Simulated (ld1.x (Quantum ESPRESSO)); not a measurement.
# Pseudopotential generation for antimony: PAW, PBEsol, part 2 of 2

Task: generate the file, and judge it by its errors in other configurations, its logarithmic derivatives, its ghosts and its cutoff.

ld1.x (Quantum ESPRESSO) 7.5; PBEsol, scalar-relativistic. Step numbers count through all parts.

### 3 Transferability test

Contents of Sb.test.in:

```
 &input
   title='Sb', zed=51., rel=1, dft='PBESOL', iswitch=2,
   config='[Kr] 4d10 5s2 5p3'
 /
 &test
   file_pseudo='Sb.UPF', nconf=8,
   configts(1)='4d10 5s2 5p3',
   configts(2)='4d10 5s2 5p2',
   configts(3)='4d10 5s2 5p1',
   configts(4)='4d10 5s2 5p0',
   configts(5)='4d10 5s0 5p5',
   configts(6)='4d10 5s1 5p0',
   configts(7)='4d10 5s1 5p4',
   configts(8)='4d10 5s2 5p3.3'
 /
```

Run with:

```console
$ ld1.x < Sb.test.in > Sb.test.out
```

Sb.test.out, the pseudopotential blocks:

```text
     ---------------------- Testing the pseudopotential ----------------------

     Sb
     scalar relativistic calculation

     atomic number is 51.00   valence charge is 15.00
     dft =SLA  PW   PSX  PSC   lsd =0 sic =0 latt =0  beta=0.20 tr2=1.0E-14
     mesh =1243 r(mesh) =  98.80758 xmin = -7.00 dx = 0.01250

     n l     nl             e AE (Ry)        e PS (Ry)    De AE-PS (Ry)
     3 2     4D   1(10.00)       -2.45853       -2.45854        0.00001
     1 0     5S   1( 2.00)       -0.94636       -0.94637        0.00001
     2 1     5P   1( 3.00)       -0.35604       -0.35604        0.00000

     eps = 4.0E-16  iter =  4

     Etot =  -12957.259598 Ry,   -6478.629799 Ha, -176292.497799 eV
     Etotps =  -469.865168 Ry,    -234.932584 Ha,   -6392.841286 eV

     Ekin =     294.851349 Ry,     147.425675 Ha,    4011.656978 eV
     Encl =    -570.695647 Ry,    -285.347824 Ha,   -7764.709844 eV
     Ehrt =     140.488608 Ry,      70.244304 Ha,    1911.444885 eV
     Ecxc =    -334.509478 Ry,    -167.254739 Ha,   -4551.233304 eV
     (Ecc =     -40.249616 Ry,     -20.124808 Ha,    -547.623927 eV)

     ---------------------- End of pseudopotential test ----------------------

     ---------------------- Testing the pseudopotential ----------------------

     Sb
     scalar relativistic calculation

     atomic number is 51.00   valence charge is 15.00
     dft =SLA  PW   PSX  PSC   lsd =0 sic =0 latt =0  beta=0.20 tr2=1.0E-14
     mesh =1243 r(mesh) =  98.80758 xmin = -7.00 dx = 0.01250

     n l     nl             e AE (Ry)        e PS (Ry)    De AE-PS (Ry)
     3 2     4D   1(10.00)       -3.08460       -3.08486        0.00027
     1 0     5S   1( 2.00)       -1.52208       -1.52213        0.00005
     2 1     5P   1( 2.00)       -0.88420       -0.88421        0.00001

     eps = 9.0E-15  iter =  8

     Etot =  -12956.646314 Ry,   -6478.323157 Ha, -176284.153656 eV
     Etotps =  -469.251733 Ry,    -234.625866 Ha,   -6384.495070 eV
     dEtot_ae =       0.613283 Ry
     dEtot_ps =       0.613436 Ry,   Delta E=      -0.000152 Ry

     Ekin =     294.208423 Ry,     147.104211 Ha,    4002.909516 eV
     Encl =    -561.035922 Ry,    -280.517961 Ha,   -7633.282582 eV
     Ehrt =     131.611939 Ry,      65.805970 Ha,    1790.671655 eV
     Ecxc =    -334.036173 Ry,    -167.018086 Ha,   -4544.793660 eV
     (Ecc =     -40.249616 Ry,     -20.124808 Ha,    -547.623927 eV)

     ---------------------- End of pseudopotential test ----------------------

     ---------------------- Testing the pseudopotential ----------------------

     Sb
     scalar relativistic calculation

     atomic number is 51.00   valence charge is 15.00
     dft =SLA  PW   PSX  PSC   lsd =0 sic =0 latt =0  beta=0.20 tr2=1.0E-14
     mesh =1243 r(mesh) =  98.80758 xmin = -7.00 dx = 0.01250

     n l     nl             e AE (Ry)        e PS (Ry)    De AE-PS (Ry)
     3 2     4D   1(10.00)       -3.80979       -3.81084        0.00105
     1 0     5S   1( 2.00)       -2.16863       -2.16881        0.00018
     2 1     5P   1( 1.00)       -1.47929       -1.47938        0.00008

     eps = 2.8E-15  iter =  9

     Etot =  -12955.469481 Ry,   -6477.734741 Ha, -176268.142026 eV
     Etotps =  -468.074565 Ry,    -234.037282 Ha,   -6368.478885 eV
     dEtot_ae =       1.790116 Ry
     dEtot_ps =       1.790603 Ry,   Delta E=      -0.000487 Ry

     Ekin =     292.870906 Ry,     146.435453 Ha,    3984.711672 eV
     Encl =    -549.461249 Ry,    -274.730624 Ha,   -7475.801132 eV
     Ehrt =     121.999916 Ry,      60.999958 Ha,    1659.893416 eV
     Ecxc =    -333.484138 Ry,    -166.742069 Ha,   -4537.282841 eV
     (Ecc =     -40.249616 Ry,     -20.124808 Ha,    -547.623927 eV)

     ---------------------- End of pseudopotential test ----------------------

     ---------------------- Testing the pseudopotential ----------------------

     Sb
     scalar relativistic calculation

     atomic number is 51.00   valence charge is 15.00
     dft =SLA  PW   PSX  PSC   lsd =0 sic =0 latt =0  beta=0.20 tr2=1.0E-14
     mesh =1243 r(mesh) =  98.80758 xmin = -7.00 dx = 0.01250

     n l     nl             e AE (Ry)        e PS (Ry)    De AE-PS (Ry)
     3 2     4D   1(10.00)       -4.61309       -4.61574        0.00265
     1 0     5S   1( 2.00)       -2.86490       -2.86542        0.00052
     2 1     5P   1( 0.00)       -2.12153       -2.12186        0.00033

     eps = 5.2E-15  iter =  9

     Etot =  -12953.672829 Ry,   -6476.836415 Ha, -176243.697332 eV
     Etotps =  -466.277257 Ry,    -233.138629 Ha,   -6344.025274 eV
     dEtot_ae =       3.586768 Ry
     dEtot_ps =       3.587911 Ry,   Delta E=      -0.001143 Ry

     Ekin =     290.736103 Ry,     145.368052 Ha,    3955.666199 eV
     Encl =    -536.185177 Ry,    -268.092589 Ha,   -7295.170980 eV
     Ehrt =     112.058812 Ry,      56.029406 Ha,    1524.637803 eV
     Ecxc =    -332.886995 Ry,    -166.443497 Ha,   -4529.158296 eV
     (Ecc =     -40.249616 Ry,     -20.124808 Ha,    -547.623927 eV)

     ---------------------- End of pseudopotential test ----------------------

     ---------------------- Testing the pseudopotential ----------------------

     Sb
     scalar relativistic calculation

     atomic number is 51.00   valence charge is 15.00
     dft =SLA  PW   PSX  PSC   lsd =0 sic =0 latt =0  beta=0.20 tr2=1.0E-14
     mesh =1243 r(mesh) =  98.80758 xmin = -7.00 dx = 0.01250

     n l     nl             e AE (Ry)        e PS (Ry)    De AE-PS (Ry)
     3 2     4D   1(10.00)       -2.65868       -2.66080        0.00212
     1 0     5S   1( 0.00)       -1.05926       -1.05912       -0.00014
     2 1     5P   1( 5.00)       -0.43801       -0.43804        0.00002

     eps = 5.2E-15  iter = 12

     Etot =  -12956.047337 Ry,   -6478.023669 Ha, -176276.004155 eV
     Etotps =  -468.652916 Ry,    -234.326458 Ha,   -6376.347759 eV
     dEtot_ae =       1.212260 Ry
     dEtot_ps =       1.212252 Ry,   Delta E=       0.000009 Ry

     Ekin =     293.362491 Ry,     146.681245 Ha,    3991.400022 eV
     Encl =    -565.694273 Ry,    -282.847136 Ha,   -7696.662676 eV
     Ehrt =     137.961878 Ry,      68.980939 Ha,    1877.066978 eV
     Ecxc =    -334.283012 Ry,    -167.141506 Ha,   -4548.152083 eV
     (Ecc =     -40.249616 Ry,     -20.124808 Ha,    -547.623927 eV)

     ---------------------- End of pseudopotential test ----------------------

     ---------------------- Testing the pseudopotential ----------------------

     Sb
     scalar relativistic calculation

     atomic number is 51.00   valence charge is 15.00
     dft =SLA  PW   PSX  PSC   lsd =0 sic =0 latt =0  beta=0.20 tr2=1.0E-14
     mesh =1243 r(mesh) =  98.80758 xmin = -7.00 dx = 0.01250

     n l     nl             e AE (Ry)        e PS (Ry)    De AE-PS (Ry)
     3 2     4D   1(10.00)       -5.57617       -5.58337        0.00720  !
     1 0     5S   1( 1.00)       -3.65792       -3.65929        0.00137
     2 1     5P   1( 0.00)       -2.85384       -2.85498        0.00115

     eps = 6.3E-15  iter = 10

     Etot =  -12950.414452 Ry,   -6475.207226 Ha, -176199.364848 eV
     Etotps =  -463.017326 Ry,    -231.508663 Ha,   -6299.671646 eV
     dEtot_ae =       6.845146 Ry
     dEtot_ps =       6.847842 Ry,   Delta E=      -0.002697 Ry

     Ekin =     286.739894 Ry,     143.369947 Ha,    3901.295010 eV
     Encl =    -518.612008 Ry,    -259.306004 Ha,   -7056.075824 eV
     Ehrt =     100.976889 Ry,      50.488445 Ha,    1373.860565 eV
     Ecxc =    -332.122102 Ry,    -166.061051 Ha,   -4518.751397 eV
     (Ecc =     -40.249616 Ry,     -20.124808 Ha,    -547.623927 eV)

     ---------------------- End of pseudopotential test ----------------------

     ---------------------- Testing the pseudopotential ----------------------

     Sb
     scalar relativistic calculation

     atomic number is 51.00   valence charge is 15.00
     dft =SLA  PW   PSX  PSC   lsd =0 sic =0 latt =0  beta=0.20 tr2=1.0E-14
     mesh =1243 r(mesh) =  98.80758 xmin = -7.00 dx = 0.01250

     n l     nl             e AE (Ry)        e PS (Ry)    De AE-PS (Ry)
     3 2     4D   1(10.00)       -2.56129       -2.56231        0.00102
     1 0     5S   1( 1.00)       -1.00500       -1.00495       -0.00005
     2 1     5P   1( 4.00)       -0.39863       -0.39864        0.00001

     eps = 7.7E-15  iter = 11

     Etot =  -12956.661195 Ry,   -6478.330597 Ha, -176284.356111 eV
     Etotps =  -469.266719 Ry,    -234.633359 Ha,   -6384.698965 eV
     dEtot_ae =       0.598403 Ry
     dEtot_ps =       0.598450 Ry,   Delta E=      -0.000047 Ry

     Ekin =     294.121091 Ry,     147.060546 Ha,    4001.721310 eV
     Encl =    -568.177766 Ry,    -284.088883 Ha,   -7730.452321 eV
     Ehrt =     139.180699 Ry,      69.590350 Ha,    1893.649880 eV
     Ecxc =    -334.390743 Ry,    -167.195372 Ha,   -4549.617835 eV
     (Ecc =     -40.249616 Ry,     -20.124808 Ha,    -547.623927 eV)

     ---------------------- End of pseudopotential test ----------------------

     ---------------------- Testing the pseudopotential ----------------------

     Sb
     scalar relativistic calculation

     atomic number is 51.00   valence charge is 15.00
     dft =SLA  PW   PSX  PSC   lsd =0 sic =0 latt =0  beta=0.20 tr2=1.0E-14
     mesh =1243 r(mesh) =  98.80758 xmin = -7.00 dx = 0.01250

     n l     nl             e AE (Ry)        e PS (Ry)    De AE-PS (Ry)
     3 2     4D   1(10.00)       -2.29565       -2.29565        0.00000
     1 0     5S   1( 2.00)       -0.79277       -0.79278        0.00000
     2 1     5P   1( 3.30)       -0.21537       -0.21537        0.00000

     eps = 2.0E-15  iter =  6

     Etot =  -12957.345042 Ry,   -6478.672521 Ha, -176293.660329 eV
     Etotps =  -469.950632 Ry,    -234.975316 Ha,   -6394.004078 eV
     dEtot_ae =      -0.085444 Ry
     dEtot_ps =      -0.085464 Ry,   Delta E=       0.000019 Ry

     Ekin =     294.927856 Ry,     147.463928 Ha,    4012.697906 eV
     Encl =    -573.154679 Ry,    -286.577339 Ha,   -7798.166670 eV
     Ehrt =     142.905245 Ry,      71.452622 Ha,    1944.324908 eV
     Ecxc =    -334.629054 Ry,    -167.314527 Ha,   -4552.860222 eV
     (Ecc =     -40.249616 Ry,     -20.124808 Ha,    -547.623927 eV)

     ---------------------- End of pseudopotential test ----------------------
```

Energies count from the reference configuration 4d10 5s2 5p3; the error is all-electron less pseudo.

```csv
valence configuration,charge,ΔE all-electron (eV),error AE − PS (meV)
4d10 5s2 5p2,+1,8.344,-2.1
4d10 5s2 5p1,+2,24.356,-6.6
4d10 5s2 5p0,+3,48.800,-16
4d10 5s0 5p5,0,16.494,+0.1
4d10 5s1 5p0,+4,93.133,-37
4d10 5s1 5p4,0,8.142,-0.6
4d10 5s2 5p3.3,-0.3,-1.163,+0.3
```

### 4 Does it scatter like the atom?

Taken from the files of the generation run. The phase is arctan(r·u′/u) with u = r·R, unwrapped, with energies in Ry. A pole is an energy at which the radial function vanishes at the test radius. The pseudo phase is shifted by a multiple of π to meet the all-electron one at the reference energy. Levels narrower than the energy grid can be missing from the poles. The last column is the largest difference on the grid between −1 and +1 Ry.

| channel | radius (bohr) | reference (Ry) | poles AE | poles PS | window around the reference with phases within 0.05 rad (Ry) | largest difference near zero (rad) |
| --- | --- | --- | --- | --- | --- | --- |
| s | 2.04 | -0.95 | 2.82 | 2.78 | the whole range | 0.000 |
| p | 2.04 | -0.36 | 4.70 | 4.70 | the whole range | 0.000 |
| d | 2.04 | -2.46 | -2.18 | -2.18 | the whole range | 0.001 |

Phases (rad) along the scan:

| E (Ry) | d AE | d PS | s AE | s PS |
| --- | --- | --- | --- | --- |
| -4.00 | 1.270 | 1.270 | 1.225 | 1.224 |
| -3.52 | 1.209 | 1.209 | 1.180 | 1.179 |
| -3.04 | 1.029 | 1.029 | 1.116 | 1.115 |
| -2.56 | -0.884 | -0.884 | 1.017 | 1.017 |
| -2.08 | -1.617 | -1.617 | 0.851 | 0.850 |
| -1.60 | -1.732 | -1.732 | 0.534 | 0.534 |
| -1.12 | -1.793 | -1.793 | -0.051 | -0.051 |
| -0.64 | -1.841 | -1.842 | -0.690 | -0.690 |
| -0.16 | -1.892 | -1.893 | -1.062 | -1.063 |
| 0.32 | -1.953 | -1.953 | -1.256 | -1.256 |
| 0.80 | -2.034 | -2.035 | -1.368 | -1.368 |
| 1.28 | -2.154 | -2.156 | -1.441 | -1.441 |
| 1.76 | -2.353 | -2.356 | -1.493 | -1.494 |
| 2.24 | -2.709 | -2.716 | -1.533 | -1.534 |
| 2.72 | -3.278 | -3.287 | -1.565 | -1.567 |
| 3.20 | -3.823 | -3.830 | -1.593 | -1.596 |
| 3.68 | -4.151 | -4.154 | -1.618 | -1.623 |
| 4.16 | -4.334 | -4.336 | -1.641 | -1.649 |
| 4.64 | -4.445 | -4.446 | -1.664 | -1.676 |

### 5 Plane-wave convergence, by spherical Bessel functions

This step uses the generator's waves and projectors in a separate script. Basis: spherical Bessel functions vanishing at 20 bohr, q² up to the cutoff; potential fixed at the reference.

All-electron valence levels (Ry): 5s -0.9464, 5p -0.3560, 4d -2.4585. The lowest levels of each channel (Ry) by cutoff; the last column sums, over occupied levels, occupation times the distance from the level at 400 Ry. A positive value at high cutoff is not a bound level.

```
cutoff (Ry)      s #1     s #2     p #1     p #2     d #1    f #1  Σ f·Δε (mRy)
          8   -0.9454  -0.0314  -0.3579   0.0256  -0.2098  0.1100       22495.2
         12   -2.9989  -0.9454  -0.3586   0.0256  -0.7763  0.1100       16832.5
         18   -9.5800  -0.9460  -1.6332  -0.3556  -1.6903  0.1100        7684.4
         25  -13.2037  -0.9463  -4.0000  -0.3559  -2.1848  0.1100        2738.3
         35  -15.9838  -0.9463  -5.0680  -0.3560  -2.4338  0.1100         247.5
         50  -17.0589  -0.9464  -5.5113  -0.3560  -2.4575  0.1100          11.0
         60  -17.1996  -0.9464  -5.6033  -0.3561  -2.4578  0.1100           7.7
         80  -17.2827  -0.9464  -5.6598  -0.3561  -2.4584  0.1100           1.2
        100  -17.2981  -0.9464  -5.6684  -0.3561  -2.4585  0.1100           0.8
        120  -17.2995  -0.9464  -5.6696  -0.3561  -2.4585  0.1100           0.2
        400  -17.2998  -0.9464  -5.6698  -0.3561  -2.4585  0.1100           0.0
```

The sum stays within 10 mRy from 60 Ry and within 1 mRy from 100 Ry. The sum leaves out empty levels, which can need more. Ghost test: ghost states, bound below the all-electron valence or empty levels of the same l: s at -235.4 eV, p at -77.1 eV.

### 6 Summary of results

The summary covers parts 1 to 2.

| quantity | value |
| --- | --- |
| cutoffs for 10 and 1 mRy, occupied levels | 60 Ry and 100 Ry |
| bound ghosts | s at -235.38 eV, p at -77.14 eV |
| largest test error (AE − PS) | -37 meV, for 4d10 5s1 5p0 |
| largest phase difference near zero energy, channels read | 0.001 rad |
| lowest eigenvalue of the overlap (Bessel basis) | 0.313 (s) |

In words: It has a bound ghost (s, p), a state that the atom doesn't have, and that rules the file out. The worst unpolarised test, 4d10 5s1 5p0, is off by 37 meV on 93.1 eV; by total energies transferability rates as fair. That test lies far up in energy; among those under 40 eV, nearer to bonding, the largest error is 6.6 meV. It counts as of middling hardness, with 60 Ry needed at the looser tolerance. The slowest occupied level is 4d: taken alone it needs 60 Ry to come within 1 mRy, against 18 Ry for 5p. Near zero energy the phases of the channels with partial waves agree within 0.001 rad. These are tests on the free atom; a crystal test is still owed.

Cost: the calculation behind this took 2 s of wall time on one thread of Arm Neoverse V1. The machine was shared with other jobs, which can slow a run.
